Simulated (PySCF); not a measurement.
**C6H6N2O: a tour of settings**

Which settings matter for C6H6N2O (`N#CC1=CCN(C=O)C1`), and how do bad ones show?

The runs use PySCF 2.14.0, with density-fitted response routines of our own; the level of theory stands in each step. All values are computed, except where a source is named. Atoms are numbered from 0 throughout.

### Step 1. The molecule as given

15 atoms, charge 0, multiplicity 1; geometry from: GFN2-xTB.

Bonds of the start (Å): N0–C1 1.15, C1–C2 1.41, C2–C3 1.33, C3–C4 1.49, C4–N5 1.45, N5–C6 1.34, C6–O7 1.21, N5–C8 1.45, C8–C2 1.50, C3–H9 1.07, C4–H10 1.10, C4–H11 1.10, C6–H12 1.11, C8–H13 1.10, C8–H14 1.10.

### Step 2. Nuclear shieldings: WP04/IGLO-II

The job: settings as JSON, then the geometry in Å.

```
{"job": {"kind": "nmr", "xc": "WP04", "basis": "IGLO-II", "pop": false}, "charge": 0, "multiplicity": 1}
N      3.749924     0.960392    -0.368373
C      2.677542     0.574834    -0.246185
C      1.360303     0.106195    -0.096758
C      0.984577    -1.154107     0.129432
C     -0.500385    -1.260246     0.230541
N     -0.941450     0.107934     0.034791
C     -2.213687     0.533287     0.039381
O     -2.554400     1.678749    -0.125142
C      0.171405     1.020303    -0.177231
H      1.629303    -2.007901     0.231797
H     -0.810435    -1.647905     1.210306
H     -0.908363    -1.929012    -0.539205
H     -2.928203    -0.292971     0.213056
H      0.089371     1.517605    -1.151235
H      0.190084     1.800833     0.592913
```

Level: GIAO WP04/IGLO-II NMR shielding, non-relativistic, gas phase.

On the command line:

```
$ OMP_NUM_THREADS=1 python probes_run.py task.json out
```

One launch serves the whole session: the jobs run in the order shown.

Log:

```text
coarse grid: 13448 points
cycle   1  E = -426.2181611841  dE =  1.640e+00  |g| = 1.261e+00  |ddm| = 3.478e+00
cycle   2  E = -422.4475884975  dE =  3.771e+00  |g| = 3.322e+00  |ddm| = 3.563e+00
cycle   3  E = -426.3020289238  dE = -3.854e+00  |g| = 9.020e-01  |ddm| = 3.409e+00
cycle   4  E = -426.4901941958  dE = -1.882e-01  |g| = 3.719e-01  |ddm| = 7.260e-01
cycle   5  E = -426.4975069460  dE = -7.313e-03  |g| = 3.308e-01  |ddm| = 3.517e-01
cycle   6  E = -426.5169125575  dE = -1.941e-02  |g| = 1.309e-01  |ddm| = 2.408e-01
cycle   7  E = -426.5202012404  dE = -3.289e-03  |g| = 4.679e-02  |ddm| = 8.967e-02
cycle   8  E = -426.5205808307  dE = -3.796e-04  |g| = 1.409e-02  |ddm| = 3.243e-02
cycle   9  E = -426.5206202073  dE = -3.938e-05  |g| = 3.809e-03  |ddm| = 9.566e-03
cycle  10  E = -426.5206217009  dE = -1.494e-06  |g| = 2.662e-03  |ddm| = 3.643e-03
final grid: 132672 points
cycle  11  E = -426.5023875077  dE = -9.796e-05  |g| = 9.922e-03  |ddm| = 3.881e-02
cycle  12  E = -426.5023203630  dE =  6.714e-05  |g| = 1.999e-02  |ddm| = 1.893e-02
cycle  13  E = -426.5024067467  dE = -8.638e-05  |g| = 3.609e-03  |ddm| = 1.392e-02
cycle  14  E = -426.5024089183  dE = -2.172e-06  |g| = 1.319e-03  |ddm| = 2.599e-03
cycle  15  E = -426.5024092311  dE = -3.129e-07  |g| = 5.961e-04  |ddm| = 1.035e-03
cycle  16  E = -426.5024093081  dE = -7.700e-08  |g| = 1.783e-04  |ddm| = 4.034e-04
cycle  17  E = -426.5024093133  dE = -5.156e-09  |g| = 7.737e-05  |ddm| = 1.309e-04
cycle  18  E = -426.5024093145  dE = -1.244e-09  |g| = 1.700e-05  |ddm| = 5.913e-05
cycle  19  E = -426.5024093146  dE = -6.651e-11  |g| = 3.927e-06  |ddm| = 1.319e-05
converged SCF energy = -426.5024093146

GIAO shielding tensors (ppm)
atom      isotropic    diamagn.    paramagn.     s11        s22        s33       span
  0 N      -56.256     339.701    -395.957   -210.689   -188.698    230.621    441.310
  1 C       66.387     262.489    -196.102    -48.564    -45.537    293.262    341.826
  2 C       59.049     259.881    -200.833    -39.862     84.677    132.330    172.192
  3 C       29.977     258.155    -228.179    -85.480     42.088    133.322    218.803
  4 C      120.960     247.449    -126.489     97.373    119.894    145.613     48.240
  5 N      122.138     330.261    -208.123     24.744    113.112    228.559    203.816
  6 C       20.799     247.407    -226.608    -70.319     48.645     84.070    154.388
  7 O      -97.460     402.683    -500.143   -411.489   -210.596    329.705    741.194
  8 C      119.743     247.260    -127.517     97.459    114.892    146.878     49.419
  9 H       26.059      30.172      -4.113     24.081     25.288     28.809      4.728
 10 H       28.043      30.319      -2.276     24.350     26.810     32.970      8.620
 11 H       28.043      30.320      -2.277     24.351     26.806     32.973      8.622
 12 H       24.497      28.047      -3.550     20.704     25.298     27.488      6.784
 13 H       28.098      31.226      -3.128     24.158     27.822     32.316      8.158
 14 H       28.096      31.236      -3.140     24.152     27.827     32.309      8.157
```

It took 42 s on 1 thread of Intel Xeon Platinum 8488C, shared host; peak memory 0.87 GiB.

The references, computed at this level on geometries of the same kind, shield at (ppm): ¹H TMS 32.51, ¹³C TMS 178.8, ¹⁵N NH3 251.5, ¹⁷O H2O 322.3. Their shielding less the atom's gives the shift. The references are single molecules in the gas phase, so shifts against H2O, NH3, PH3, H3PO4 or CFCl3 are not on the usual liquid scales and can be off by tens of ppm. Atoms listed in one row are averaged.

| atoms | environment | σ (ppm) | δ (ppm) |
| --- | --- | --- | --- |
| C6 | amide carbonyl carbon | 20.8 | 158.0 |
| C3 | alkene CH | 30.0 | 148.8 |
| C2 | fully substituted alkene carbon | 59.0 | 119.7 |
| C1 | nitrile carbon | 66.4 | 112.4 |
| C8 | allylic sp3 CH2 bonded to N | 119.7 | 59.0 |
| C4 | allylic sp3 CH2 bonded to N | 121.0 | 57.8 |
| H12 | hydrogen on an amide carbonyl carbon | 24.50 | 8.01 |
| H9 | hydrogen on an alkene CH | 26.06 | 6.45 |
| H10, H11 | hydrogen on an allylic sp3 CH2 bonded to N | 28.04 | 4.47 |
| H13, H14 | hydrogen on an allylic sp3 CH2 bonded to N | 28.10 | 4.41 |
| N0 | nitrile nitrogen | -56.3 | 307.8 |
| N5 | amide-type nitrogen | 122.1 | 129.4 |
| O7 | amide-type carbonyl oxygen | -97.5 | 419.7 |

Ring of atoms C2, C3, C4, N5, C8: NICS(0) -5.1, NICS(1) -2.2, NICS(1)zz -1.9 ppm (means of both faces). The ring holds saturated atoms, so no π current runs round it: these values come from its σ bonds, any local π bonds and neighbouring rings, and say nothing of aromaticity.

### Step 3. Indirect couplings: BLYP/6-31G*

Settings changed since step 2:

```diff
@@ -1,2 +1,2 @@
-{"job": {"kind": "nmr", "xc": "WP04", "basis": "IGLO-II", "pop": false}, "charge": 0, "multiplicity": 1}
+{"job": {"kind": "j", "xc": "BLYP", "basis": "6-31G*", "grid": 3, "scf": {"conv": 1e-11}}, "charge": 0, "multiplicity": 1}
 N      3.749924     0.960392    -0.368373
```

Method: BLYP/6-31G* indirect spin-spin coupling, non-relativistic, gas phase.

Log:

```text
final grid: 185448 points
cycle   1  E = -416.5621746410  dE =  1.526e+00  |g| = 1.012e+00  |ddm| = 4.390e+00
cycle   2  E = -412.8416794442  dE =  3.720e+00  |g| = 3.124e+00  |ddm| = 4.123e+00
cycle   3  E = -416.6187880327  dE = -3.777e+00  |g| = 7.617e-01  |ddm| = 3.816e+00
cycle   4  E = -416.7655722216  dE = -1.468e-01  |g| = 3.046e-01  |ddm| = 1.106e+00
cycle   5  E = -416.7592372691  dE =  6.335e-03  |g| = 3.475e-01  |ddm| = 4.886e-01
cycle   6  E = -416.7824459810  dE = -2.321e-02  |g| = 1.372e-01  |ddm| = 3.832e-01
cycle   7  E = -416.7862824701  dE = -3.836e-03  |g| = 5.083e-02  |ddm| = 1.583e-01
cycle   8  E = -416.7867591516  dE = -4.767e-04  |g| = 1.842e-02  |ddm| = 5.856e-02
cycle   9  E = -416.7868279197  dE = -6.877e-05  |g| = 8.168e-03  |ddm| = 2.071e-02
cycle  10  E = -416.7868409082  dE = -1.299e-05  |g| = 3.854e-03  |ddm| = 1.044e-02
cycle  11  E = -416.7868451525  dE = -4.244e-06  |g| = 5.549e-04  |ddm| = 5.211e-03
cycle  12  E = -416.7868452134  dE = -6.090e-08  |g| = 3.166e-04  |ddm| = 9.154e-04
cycle  13  E = -416.7868452348  dE = -2.145e-08  |g| = 1.189e-04  |ddm| = 3.815e-04
cycle  14  E = -416.7868452371  dE = -2.271e-09  |g| = 6.372e-05  |ddm| = 1.522e-04
cycle  15  E = -416.7868452379  dE = -8.671e-10  |g| = 1.514e-05  |ddm| = 6.357e-05
cycle  16  E = -416.7868452380  dE = -5.309e-11  |g| = 3.278e-06  |ddm| = 1.818e-05
cycle  17  E = -416.7868452380  dE =  2.501e-12  |g| = 4.045e-06  |ddm| = 7.352e-06
cycle  18  E = -416.7868452380  dE = -4.320e-12  |g| = 1.402e-06  |ddm| = 4.992e-06
converged SCF energy = -416.7868452380

Indirect spin-spin couplings (Hz)
  i      j    bonds     total        FC       PSO       DSO        SD
  0 N    9 H    4      0.570     0.445     0.045     0.080         -
  0 N   10 H    5     -0.700    -0.720    -0.089     0.110         -
  0 N   11 H    5     -0.702    -0.723    -0.089     0.110         -
  0 N   13 H    4      0.352     0.329    -0.049     0.072         -
  0 N   14 H    4      0.352     0.329    -0.048     0.071         -
  1 C    9 H    3      4.064     4.018    -0.020     0.066         -
  1 C   10 H    4     -2.242    -2.177     0.168    -0.233         -
  1 C   11 H    4     -2.259    -2.193     0.168    -0.233         -
  1 C   12 H    5      0.811     0.873     0.165    -0.227         -
  1 C   13 H    3      1.424     1.379    -0.057     0.102         -
  1 C   14 H    3      1.432     1.386    -0.057     0.104         -
  2 C    9 H    2      0.372     1.823    -1.076    -0.374         -
  2 C   10 H    3      7.071     7.295     0.074    -0.298         -
  2 C   11 H    3      7.049     7.273     0.072    -0.296         -
  2 C   12 H    4      0.165     0.294     0.188    -0.316         -
  2 C   13 H    2     -4.457    -4.453    -0.056     0.051         -
  2 C   14 H    2     -4.462    -4.457    -0.057     0.052         -
  3 C    9 H    1    173.479   172.815    -0.309     0.974         -
  3 C   10 H    2     -6.086    -5.978    -0.052    -0.056         -
  3 C   11 H    2     -6.111    -6.004    -0.052    -0.055         -
  3 C   13 H    3      6.551     6.787     0.109    -0.344         -
  3 C   14 H    3      6.558     6.793     0.109    -0.344         -
  4 C    9 H    2      8.929     9.181    -0.013    -0.239         -
  4 C   10 H    1    159.068   157.747     0.268     1.054         -
  4 C   11 H    1    158.997   157.675     0.268     1.054         -
  4 C   12 H    3      0.994     0.906    -0.088     0.176         -
  4 C   13 H    3      0.072     0.245     0.176    -0.349         -
  4 C   14 H    3      0.081     0.254     0.176    -0.349         -
  5 N    9 H    3     -3.150    -3.189    -0.128     0.168         -
  5 N   10 H    2     -0.330    -0.239    -0.077    -0.014         -
  5 N   11 H    2     -0.326    -0.236    -0.076    -0.014         -
  5 N   12 H    2    -17.789   -18.258     0.449     0.020         -
  5 N   13 H    2     -0.009     0.117    -0.094    -0.032         -
  5 N   14 H    2     -0.001     0.125    -0.095    -0.031         -
  6 C    9 H    4      0.557     0.681     0.224    -0.348         -
  6 C   10 H    3      1.087     1.206    -0.147     0.028         -
  6 C   11 H    3      1.074     1.193    -0.147     0.028         -
  6 C   12 H    1    185.176   184.278    -0.463     1.361         -
  6 C   13 H    3      0.898     1.110    -0.185    -0.027         -
  6 C   14 H    3      0.899     1.112    -0.185    -0.028         -
  7 O    9 H    5     -0.162    -0.262    -0.081     0.182         -
  7 O   10 H    4     -0.244    -0.588     0.159     0.185         -
  7 O   11 H    4     -0.246    -0.591     0.159     0.185         -
  7 O   12 H    2     -4.370    -6.285     1.554     0.360         -
  7 O   13 H    4     -0.613    -0.816     0.274    -0.071         -
  7 O   14 H    4     -0.614    -0.817     0.274    -0.072         -
  8 C    9 H    3      5.227     5.431     0.290    -0.494         -
  8 C   10 H    3     -0.299    -0.122     0.170    -0.347         -
  8 C   11 H    3     -0.316    -0.140     0.169    -0.346         -
  8 C   12 H    3      3.771     4.002     0.269    -0.500         -
  8 C   13 H    1    166.301   165.096     0.075     1.130         -
  8 C   14 H    1    166.292   165.087     0.075     1.130         -
  9 H   10 H    3      2.249     2.624     0.328    -0.704         -
  9 H   11 H    3      2.242     2.619     0.330    -0.706         -
  9 H   12 H    5     -0.417    -0.041     0.705    -1.081         -
  9 H   13 H    4     -2.878    -2.128     1.070    -1.819         -
  9 H   14 H    4     -2.876    -2.127     1.069    -1.819         -
 10 H   11 H    2    -19.133   -18.413     1.117    -1.836         -
 10 H   13 H    4      7.228     8.000     1.338    -2.111         -
 10 H   14 H    4      4.211     4.635     0.533    -0.957         -
 11 H   13 H    4      4.252     4.674     0.529    -0.951         -
 11 H   14 H    4      7.241     8.014     1.338    -2.111         -
 12 H   13 H    4     -1.949    -1.229     0.999    -1.718         -
 12 H   14 H    4     -1.950    -1.230     1.000    -1.721         -
 13 H   14 H    2    -17.915   -17.296     0.913    -1.532         -
```

Run time: 51 s. Hardware: 1 thread of Intel Xeon Platinum 8488C, shared host; peak memory 0.51 GiB.

The basis is not made for couplings: without tight functions at the nuclei these values are rough.

A choice of the couplings up to four bonds, sorted by the number of bonds, with means over like pairs; isotopes 13C, 1H, 15N, 17O:

| pair | bonds | J (Hz) | Fermi contact (Hz) | dihedral (°) |
| --- | --- | --- | --- | --- |
| C6–H12 | 1 | 185.2 | 184.3 | – |
| C3–H9 | 1 | 173.5 | 172.8 | – |
| C8–H13 | 1 | 166.3 | 165.1 | – |
| C4–H10 | 1 | 159.0 | 157.7 | – |
| H10–H11 | 2 | -19.1 | -18.4 | – |
| H13–H14 | 2 | -17.9 | -17.3 | – |
| N5–H12 | 2 | -17.8 | -18.3 | – |
| C4–H9 | 2 | 8.9 | 9.2 | – |
| C3–H10 | 2 | -6.1 | -6.0 | – |
| C2–H13 | 2 | -4.5 | -4.5 | – |
| O7–H12 | 2 | -4.4 | -6.3 | – |
| C2–H10 | 3 | 7.1 | 7.3 | -120 |
| C3–H13 | 3 | 6.6 | 6.8 | -119 |
| C8–H9 | 3 | 5.2 | 5.4 | -180 |
| C1–H9 | 3 | 4.1 | 4.0 | 0 |
| C8–H12 | 3 | 3.8 | 4.0 | 180 |
| N5–H9 | 3 | -3.1 | -3.2 | 180 |
| H9–H10 | 3 | 2.2 | 2.6 | 60 |
| C1–H13 | 3 | 1.4 | 1.4 | 61 |
| C6–H10 | 3 | 1.1 | 1.2 | -60 |
| H10–H13 | 4 | 7.2 | 8.0 | – |
| H10–H14 | 4 | 4.2 | 4.7 | – |
| H9–H13 | 4 | -2.9 | -2.1 | – |
| C1–H10 | 4 | -2.3 | -2.2 | – |
| H12–H13 | 4 | -1.9 | -1.2 | – |

Where two rows join the same classes of atoms, they are different kinds of pair (such as cis and trans), each a mean over its own pairs alone.

The spin-dipole term was not solved, so all couplings lack that part.

The response was solved for the nuclei of H alone, so couplings that need other nuclei can be missing.

Quadrupole couplings from the field gradients of the same density:

| atom | isotope | eQq/h (MHz) | η |
| --- | --- | --- | --- |
| O7 | 17O | 8.940 | 0.02 |
| N5 | 14N | -4.588 | 0.19 |
| N0 | 14N | -3.638 | 0.04 |

Shifts (WP04/IGLO-II, unscaled) and these couplings together give the proton spectrum at 400 MHz below.

¹H NMR δ 8.01 (t, J = 1.9 Hz, 1H), 6.45 (quint, J = 2.6 Hz, 1H), 4.47 (m, 2H), 4.41 (m, 2H).

[end of part 1 of 2]
